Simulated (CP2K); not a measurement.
# C2H8SSi2 (SMILES C1[SiH2]CS[SiH2]1) at MNDOD

What is the vertical ionisation energy of C2H8SSi2 at MNDOD? 

The results are computed with CP2K 2026.2.

3 further runs of the same task are left out: 3 set aside as unsound or not needed.

## 1. Starting point

C2H8SSi2 has 13 atoms, charge 0, and is taken as a singlet. As SMILES, `C1[SiH2]CS[SiH2]1`. Geometry: a rough force-field guess. This is one conformer, not always the lowest.

Bond lengths: C1–Si2 1.827 Å, Si2–C3 1.835 Å, C3–S4 1.918 Å, C1–Si5 1.809 Å, S4–Si5 2.172 Å, C1–H6 1.154 Å, C1–H7 1.112 Å, Si2–H8 1.439 Å, Si2–H9 1.449 Å, C3–H10 1.103 Å, C3–H11 1.107 Å, Si5–H12 1.464 Å, Si5–H13 1.509 Å. Some angles: C1–Si2–C3 107.3°, Si2–C1–Si5 104.0°, Si2–C3–S4 108.2°, C3–S4–Si5 97.6°, C1–Si5–S4 106.4°, C1–Si2–H8 111.4°, C1–Si2–H9 108.6°, C3–Si2–H8 110.8°, C3–Si2–H9 110.1°, Si2–C1–H6 111.3°.

## 2. Energy and forces at MNDOD

Contents of molecule.xyz:

```xyz
13

C     -0.577000     0.825600    -0.797100
Si    -0.806200    -0.911600    -0.279600
C      0.016200    -1.109600     1.348300
S      1.624300    -0.065100     1.339400
Si     1.144300     1.184000    -0.371600
H     -1.304700     1.527500    -0.240300
H     -0.796800     1.014100    -1.870700
H     -2.201300    -1.254800    -0.192500
H     -0.180300    -1.772100    -1.262700
H     -0.591400    -0.765100     2.201400
H      0.314300    -2.150600     1.579900
H      2.071200     0.805900    -1.440100
H      1.307800     2.637200     0.000300
```

Contents of molecule.inp:

```
&FORCE_EVAL
   METHOD QS
   &DFT
      &QS
         METHOD MNDOD
         EPS_DEFAULT 1.0E-10
         &SE
            &COULOMB
               CUTOFF [angstrom] 50
               RC_RANGE [angstrom] 0
            &END COULOMB
            &EXCHANGE
               CUTOFF [angstrom] 50
               RC_RANGE [angstrom] 0
            &END EXCHANGE
         &END SE
      &END QS
      &POISSON
         PERIODIC NONE
         POISSON_SOLVER ANALYTIC
      &END POISSON
      &SCF
         SCF_GUESS ATOMIC
         EPS_SCF 1.0E-07
         MAX_SCF 150
         &DIAGONALIZATION
            ALGORITHM STANDARD
         &END DIAGONALIZATION
         &MIXING
            METHOD DIRECT_P_MIXING
            ALPHA 0.4
         &END MIXING
      &END SCF
      &PRINT
         &MOMENTS
            PERIODIC F
            REFERENCE COM
            MAX_MOMENT 1
         &END MOMENTS
         &MO ON
            ENERGIES T
            OCCUPATION_NUMBERS T
            NDIGITS 6
            &EACH
               QS_SCF 0
            &END EACH
            ADD_LAST NUMERIC
         &END MO
         &HIRSHFELD OFF
         &END HIRSHFELD
      &END PRINT
   &END DFT
   &SUBSYS
      &CELL
         ABC 16.3 16.8 16.1
         PERIODIC NONE
      &END CELL
      &TOPOLOGY
         COORD_FILE_NAME molecule.xyz
         COORD_FILE_FORMAT XYZ
         &CENTER_COORDINATES
         &END CENTER_COORDINATES
      &END TOPOLOGY
   &END SUBSYS
   &PRINT
      &FORCES ON
      &END FORCES
   &END PRINT
&END FORCE_EVAL

&GLOBAL
   PROJECT_NAME molecule
   RUN_TYPE ENERGY_FORCE
   PRINT_LEVEL MEDIUM
&END GLOBAL
```

Command:

```sh
$ OMP_NUM_THREADS=1 cp2k.psmp molecule.inp > molecule.out
```

What it wrote:

```text
CP2K| version string:                                       CP2K version 2026.2
[...]
 GLOBAL| Method name                                                        CP2K
[...]
 GLOBAL| Run type                                                   ENERGY_FORCE
[...]
                             - Atoms:                                         13
[...]
                             - Spherical basis functions:                     43
[...]
 Number of electrons:                                                         30
[...]
     1 P_Mix/Diag. 0.40E+00    0.0     0.80623718       -19.1682737370 -1.92E+01
[...]
    22 DIIS/Diag.  0.62E-07    0.0     0.00000009       -26.8992841843  2.84E-14
  *** SCF run converged in    22 steps ***
  Core-core repulsion energy [eV]:                           2085.58692066566709
  Core Hamiltonian energy [eV]:                             -1119.06571875213808
  Two-electron integral energy [eV]:                        -3396.97589863644862
  Electronic energy [eV]:                                   -2817.55366807036216
  Total energy [eV]:                                         -731.96674740469518
  Atomic reference energy [eV]:                               730.72945582883813
  Heat of formation [kcal/mol]:                               -28.53262382769295
[...]
 SE_DIPOLE| Moment [Debye]          2.10417369      -0.03127126       0.17575880
 SE_DIPOLE| Derivative [a.u.]       0.00000000       0.00000000       0.00000000
 ENERGY| Total FORCE_EVAL ( QS ) energy [hartree]            -26.899284184267465
 FORCES| Atomic forces [hartree/bohr]
 FORCES|   Atom     x               y               z               |f|
 FORCES|      1 -3.52382725E-02  2.71437768E-02 -7.63149475E-04   4.44871090E-02
 FORCES|      2 -3.36110872E-02 -4.00944257E-02 -2.71645782E-02   5.89506782E-02
 FORCES|      3  4.81041216E-02  1.74691012E-02  1.69872581E-02   5.39234916E-02
 FORCES|      4 -3.77833764E-02 -6.97639182E-03 -1.72961309E-02   4.21356111E-02
 FORCES|      5  6.22811906E-02  3.18221780E-02  2.32938450E-02   7.37170329E-02
 FORCES|      6  8.55262251E-03 -8.10885468E-03 -4.65734605E-03   1.26724800E-02
 FORCES|      7 -2.33607944E-03 -3.93248696E-04 -1.20707669E-02   1.23010295E-02
 FORCES|      8  9.03816718E-03  4.63117869E-04  4.17740251E-05   9.05012095E-03
 FORCES|      9 -4.52720306E-03  5.00963460E-03  8.27056721E-03   1.06768108E-02
 FORCES|     10 -7.54573971E-03  5.39432805E-03  1.08113417E-02   1.42450719E-02
 FORCES|     11  3.64485953E-03 -9.23004427E-03  9.30251303E-04   9.96715033E-03
 FORCES|     12 -1.07372779E-02  7.81276514E-03  1.07344658E-02   1.70750459E-02
 FORCES|     13  1.58074899E-04 -3.03119366E-02 -9.11753151E-03   3.16538760E-02
[...]
```

It took 0.3 s on 1 thread of Arm Neoverse V1, shared host.

## 3. The doublet cation, same level

molecule.xyz is that of step 2.

Contents of calc.inp:

```
&GLOBAL
  PROJECT calc
  RUN_TYPE ENERGY_FORCE
  PRINT_LEVEL MEDIUM
&END GLOBAL

&FORCE_EVAL
  METHOD QS
  &DFT
    CHARGE 1
    MULTIPLICITY 2
    UKS T
    &QS
      METHOD MNDOD
      EPS_DEFAULT 1.0E-10
      &SE
        &COULOMB
          CUTOFF [angstrom] 50
          RC_RANGE [angstrom] 0
        &END COULOMB
        &EXCHANGE
          CUTOFF [angstrom] 50
          RC_RANGE [angstrom] 0
        &END EXCHANGE
      &END SE
    &END QS
    &POISSON
      PERIODIC NONE
      POISSON_SOLVER ANALYTIC
    &END POISSON
    &SCF
      SCF_GUESS ATOMIC
      EPS_SCF 1.0E-07
      MAX_SCF 100
      &DIAGONALIZATION
        ALGORITHM STANDARD
      &END DIAGONALIZATION
      &MIXING
        METHOD DIRECT_P_MIXING
        ALPHA 0.4
      &END MIXING
    &END SCF
    &PRINT
      &MOMENTS
        PERIODIC F
        REFERENCE COM
        MAX_MOMENT 1
      &END MOMENTS
      &MO ON
        ENERGIES T
        OCCUPATION_NUMBERS T
        NDIGITS 6
        &EACH
          QS_SCF 0
        &END EACH
        ADD_LAST NUMERIC
      &END MO
      &HIRSHFELD OFF
      &END HIRSHFELD
    &END PRINT
  &END DFT
  &SUBSYS
    &CELL
      ABC 16.3 16.8 16.1
      PERIODIC NONE
    &END CELL
    &TOPOLOGY
      COORD_FILE_NAME molecule.xyz
      COORD_FILE_FORMAT XYZ
      &CENTER_COORDINATES
      &END CENTER_COORDINATES
    &END TOPOLOGY
  &END SUBSYS
  &PRINT
    &FORCES ON
    &END FORCES
  &END PRINT
&END FORCE_EVAL
```

Command:

```sh
$ OMP_NUM_THREADS=1 cp2k.psmp -i calc.inp -o calc.out
```

What it wrote:

```text
CP2K| version string:                                       CP2K version 2026.2
[...]
 GLOBAL| Method name                                                        CP2K
[...]
 GLOBAL| Run type                                                   ENERGY_FORCE
[...]
                             - Atoms:                                         13
[...]
                             - Spherical basis functions:                     43
[...]
 Number of electrons:                                                         15
[...]
     1 P_Mix/Diag. 0.40E+00    0.0     0.39997819       -19.0897146281 -1.91E+01
[...]
    27 DIIS/Diag.  0.42E-07    0.0     0.00000010       -26.5497739832 -1.14E-13
  *** SCF run converged in    27 steps ***
  Core-core repulsion energy [eV]:                           2085.58692066566709
  Core Hamiltonian energy [eV]:                             -1085.00684085186072
  Two-electron integral energy [eV]:                        -3446.07234194867397
  Electronic energy [eV]:                                   -2808.04301182619793
  Total energy [eV]:                                         -722.45609116053049
  Atomic reference energy [eV]:                               730.72945582883813
  Heat of formation [kcal/mol]:                               190.78833678037597
[...]
 SE_DIPOLE| Moment [Debye]         -1.46257328      -0.07466236      -3.08029397
 SE_DIPOLE| Derivative [a.u.]       0.00000000       0.00000000       0.00000000
 ENERGY| Total FORCE_EVAL ( QS ) energy [hartree]            -26.549773983158239
 FORCES| Atomic forces [hartree/bohr]
 FORCES|   Atom     x               y               z               |f|
 FORCES|      1 -2.61572884E-02  2.41803523E-02  1.21294349E-02   3.76299929E-02
 FORCES|      2 -5.95220390E-02 -4.83071478E-02 -4.86696681E-02   9.08030300E-02
 FORCES|      3  6.40206745E-02  2.41818499E-02  1.73578978E-02   7.06024450E-02
 FORCES|      4 -2.69119692E-02 -2.92197740E-02  1.60733815E-02   4.28532714E-02
 FORCES|      5  4.08998011E-02  6.59929755E-02 -2.57737568E-02   8.18055810E-02
 FORCES|      6  7.18431791E-03 -6.61369736E-03 -5.18263037E-03   1.10550927E-02
 FORCES|      7 -1.51557943E-03 -1.02314389E-04 -1.40296512E-02   1.41116463E-02
 FORCES|      8  1.25129203E-02  1.72500104E-03  2.96993266E-03   1.29757197E-02
 FORCES|      9 -1.50469888E-04  6.96124492E-03  1.22828551E-02   1.41191395E-02
 FORCES|     10 -9.27128720E-03  6.47992493E-03  1.35587634E-02   1.76574703E-02
 FORCES|     11  3.39320428E-03 -1.21717611E-02  2.80319491E-03   1.29430872E-02
 FORCES|     12 -7.00447560E-03  6.12634663E-04  1.80215408E-02   1.93446099E-02
 FORCES|     13  2.52219060E-03 -3.37192885E-02 -1.54129454E-03   3.38485960E-02
[...]
```

Wall time 0.36 s (1 thread of Arm Neoverse V1, shared host).

## 4. Results

Level: MNDOD.

| quantity | value |
| --- | --- |
| singlet C2H8SSi2: total energy | -26.89928 Eh |
| singlet C2H8SSi2: dipole moment | 2.11 D |
| singlet C2H8SSi2: HOMO energy | -9.97 eV |
| singlet C2H8SSi2: heat of formation at this unrelaxed shape | -28.5 kcal/mol |
| singlet C2H8SSi2: largest force on an atom | 3.791 eV/Å |
| doublet cation: total energy | -26.54977 Eh |
| doublet cation: HOMO energy (highest over α and β) | -16.26 eV |
| doublet cation: heat of formation at this unrelaxed shape | 190.8 kcal/mol |
| doublet cation: largest force on an atom | 4.669 eV/Å |
| vertical ionisation energy (to the doublet cation) | 9.511 eV |

What this shows: The vertical ionisation energy comes to 9.51 eV (219 kcal/mol). The largest force (singlet C2H8SSi2) is 3.79 eV/Å: the shape isn't a stationary point for this species at this level.
